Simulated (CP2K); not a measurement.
# CH8BSbSi (SMILES B[SiH2][SbH][CH3]): GFN2-xTB

Aim: the vertical ionisation energy of CH8BSbSi at GFN2-xTB, from 2 runs. 

The calculation is run with CP2K 2026.2.

5 further runs of the same task are left out: 2 that didn't finish, 3 set aside as unsound or not needed.

## Step 1: The structure to begin with

CH8BSbSi: 12 atoms, total charge 0, spin state singlet. As SMILES, `B[SiH2][SbH][CH3]`. Geometry: a rough force-field guess. This is one conformer, not always the lowest.

Bond lengths: B1–Si2 1.903 Å, Si2–Sb3 2.490 Å, Sb3–C4 2.202 Å, B1–H5 1.185 Å, B1–H6 1.245 Å, Si2–H7 1.453 Å, Si2–H8 1.440 Å, Sb3–H9 1.804 Å, C4–H10 1.129 Å, C4–H11 1.108 Å, C4–H12 1.057 Å. Some angles: B1–Si2–Sb3 108.6°, Si2–Sb3–C4 94.7°, B1–Si2–H7 110.1°, B1–Si2–H8 109.5°, Sb3–Si2–H7 108.4°, Sb3–Si2–H8 108.4°, Si2–B1–H5 123.3°, Si2–B1–H6 120.0°, Si2–Sb3–H9 93.4°, C4–Sb3–H9 91.8°.

## Step 2: The energy at GFN2-xTB

File job.inp:

```
&GLOBAL
 PROJECT_NAME job
 RUN_TYPE ENERGY
 PRINT_LEVEL MEDIUM
&END GLOBAL

&FORCE_EVAL
 METHOD QS
 &DFT
  &QS
   METHOD XTB
   EPS_DEFAULT 1.0E-10
   &XTB
    GFN_TYPE TBLITE
    &TBLITE
     METHOD GFN2
    &END TBLITE
    CHECK_ATOMIC_CHARGES F
   &END XTB
  &END QS
  &POISSON
   PERIODIC NONE
   POISSON_SOLVER ANALYTIC
  &END POISSON
  &SCF
   SCF_GUESS ATOMIC
   EPS_SCF 1.0E-06
   MAX_SCF 150
   ADDED_MOS 8
   &DIAGONALIZATION
    ALGORITHM STANDARD
   &END DIAGONALIZATION
   &MIXING
    METHOD DIRECT_P_MIXING
    ALPHA 0.4
   &END MIXING
   &SMEAR ON
    METHOD FERMI_DIRAC
    ELECTRONIC_TEMPERATURE [K] 300
   &END SMEAR
  &END SCF
  &PRINT
   &MOMENTS
    PERIODIC F
    REFERENCE COM
    MAX_MOMENT 1
   &END MOMENTS
   &MO ON
    ENERGIES T
    OCCUPATION_NUMBERS T
    NDIGITS 6
    &EACH
     QS_SCF 0
    &END EACH
    ADD_LAST NUMERIC
   &END MO
   &HIRSHFELD OFF
   &END HIRSHFELD
  &END PRINT
 &END DFT
 &SUBSYS
  &CELL
   ABC 17.1 16 15.3
   PERIODIC NONE
  &END CELL
  &COORD
   B      7.134950     9.045800     7.268750
   Si     6.877850     7.273500     7.911450
   Sb     9.077050     6.373800     8.656750
   C     10.075750     6.708000     6.722450
   H      7.787650     9.303300     6.313450
   H      6.503550     9.990700     7.778050
   H      6.371650     6.424800     6.846250
   H      5.989050     7.297500     9.043550
   H      9.637350     7.968500     9.287650
   H      9.543450     6.009300     6.012350
   H      9.826350     7.746400     6.427150
   H     11.110950     6.508600     6.801950
  &END COORD
 &END SUBSYS
&END FORCE_EVAL
```

On the command line:

```bash
$ OMP_NUM_THREADS=1 cp2k.psmp -i job.inp > job.out 2>&1
```

The program printed:

```text
CP2K| version string:                                       CP2K version 2026.2
[...]
 GLOBAL| Method name                                                        CP2K
[...]
 GLOBAL| Run type                                                         ENERGY
[...]
                             - Atoms:                                         12
[...]
                             - Spherical basis functions:                     34
[...]
 Number of electrons:                                                         24
[...]
  *** SCF run converged in    20 steps ***
[...]
  Fermi energy:                                                -0.30985598052625
[...]
 TB_DIPOLE| Moment [Debye]         -0.76397789      -1.45775581       0.19631568
 TB_DIPOLE| Derivative [a.u.]       0.00000000       0.00000000       0.00000000
[...]
 ENERGY| Total FORCE_EVAL ( QS ) energy [hartree]            -11.333612216881869
[...]
```

Run time: 1.2 s. Hardware: 1 thread of AMD EPYC 7R43 (Zen 3), shared host; peak memory 0.18 GiB.

## Step 3: The doublet cation at the same level

File mol.inp:

```
&GLOBAL
   PROJECT_NAME mol
   RUN_TYPE ENERGY
   PRINT_LEVEL MEDIUM
&END GLOBAL

&FORCE_EVAL
   METHOD Quickstep
   &DFT
      CHARGE 1
      MULTIPLICITY 2
      UKS T
      &QS
         METHOD XTB
         EPS_DEFAULT 1.0E-10
         &XTB
            GFN_TYPE TBLITE
            &TBLITE
               METHOD GFN2
            &END TBLITE
            CHECK_ATOMIC_CHARGES F
         &END XTB
      &END QS
      &POISSON
         PERIODIC NONE
         POISSON_SOLVER ANALYTIC
      &END POISSON
      &SCF
         SCF_GUESS ATOMIC
         EPS_SCF 1.0E-06
         MAX_SCF 150
         ADDED_MOS 8
         &DIAGONALIZATION
            ALGORITHM STANDARD
         &END DIAGONALIZATION
         &MIXING
            METHOD DIRECT_P_MIXING
            ALPHA 0.4
         &END MIXING
         &SMEAR ON
            METHOD FERMI_DIRAC
            ELECTRONIC_TEMPERATURE [K] 300
         &END SMEAR
      &END SCF
      &PRINT
         &MOMENTS
            PERIODIC F
            REFERENCE COM
            MAX_MOMENT 1
         &END MOMENTS
         &MO ON
            ENERGIES T
            OCCUPATION_NUMBERS T
            NDIGITS 6
            &EACH
               QS_SCF 0
            &END EACH
            ADD_LAST NUMERIC
         &END MO
         &HIRSHFELD OFF
         &END HIRSHFELD
      &END PRINT
   &END DFT
   ! structure
   &SUBSYS
      ! box in angstrom
      &CELL
         ABC [angstrom] 17.1 16 15.3
         PERIODIC NONE
      &END CELL
      &COORD
         B      7.134950     9.045800     7.268750
         Si     6.877850     7.273500     7.911450
         Sb     9.077050     6.373800     8.656750
         C     10.075750     6.708000     6.722450
         H      7.787650     9.303300     6.313450
         H      6.503550     9.990700     7.778050
         H      6.371650     6.424800     6.846250
         H      5.989050     7.297500     9.043550
         H      9.637350     7.968500     9.287650
         H      9.543450     6.009300     6.012350
         H      9.826350     7.746400     6.427150
         H     11.110950     6.508600     6.801950
      &END COORD
   &END SUBSYS
&END FORCE_EVAL
```

On the command line:

```bash
$ OMP_NUM_THREADS=1 cp2k.psmp -i mol.inp > mol.out 2>&1
```

The program printed:

```text
CP2K| version string:                                       CP2K version 2026.2
[...]
 GLOBAL| Method name                                                        CP2K
[...]
 GLOBAL| Run type                                                         ENERGY
[...]
                             - Atoms:                                         12
[...]
                             - Spherical basis functions:                     34
[...]
 Number of electrons:                                                         12
[...]
  *** SCF run converged in    26 steps ***
[...]
  Fermi energy:                                                -0.53398846124189
[...]
 TB_DIPOLE| Moment [Debye]         -2.86378563       1.84244022      -2.08609989
 TB_DIPOLE| Derivative [a.u.]       0.00000000       0.00000000       0.00000000
[...]
 ENERGY| Total FORCE_EVAL ( QS ) energy [hartree]            -10.899249852522921
[...]
```

Run time: 1.2 s. Hardware: 1 thread of AMD EPYC 7R43 (Zen 3), shared host; peak memory 0.18 GiB.

## Step 4: Summary of results

Level: GFN2-xTB.

| quantity | value |
| --- | --- |
| singlet CH8BSbSi: total energy | -11.33361 Eh |
| singlet CH8BSbSi: dipole moment (from atomic charges alone) | 1.66 D |
| singlet CH8BSbSi: HOMO energy | -9.29 eV |
| singlet CH8BSbSi: LUMO energy | -7.57 eV |
| singlet CH8BSbSi: HOMO–LUMO gap | 1.72 eV |
| doublet cation: total energy | -10.89925 Eh |
| doublet cation: HOMO energy (highest over α and β) | -14.68 eV |
| doublet cation: LUMO energy (lowest over α and β) | -14.38 eV |
| vertical ionisation energy (to the doublet cation) | 11.820 eV |

**Reading.** Removing an electron at fixed nuclei costs 11.82 eV (273 kcal/mol). xTB total energies overstate such differences by several eV unless an empirical shift is taken off; none is applied here. The dipole (singlet CH8BSbSi) comes from point charges on the atoms alone, without atomic dipoles, so it is partial.
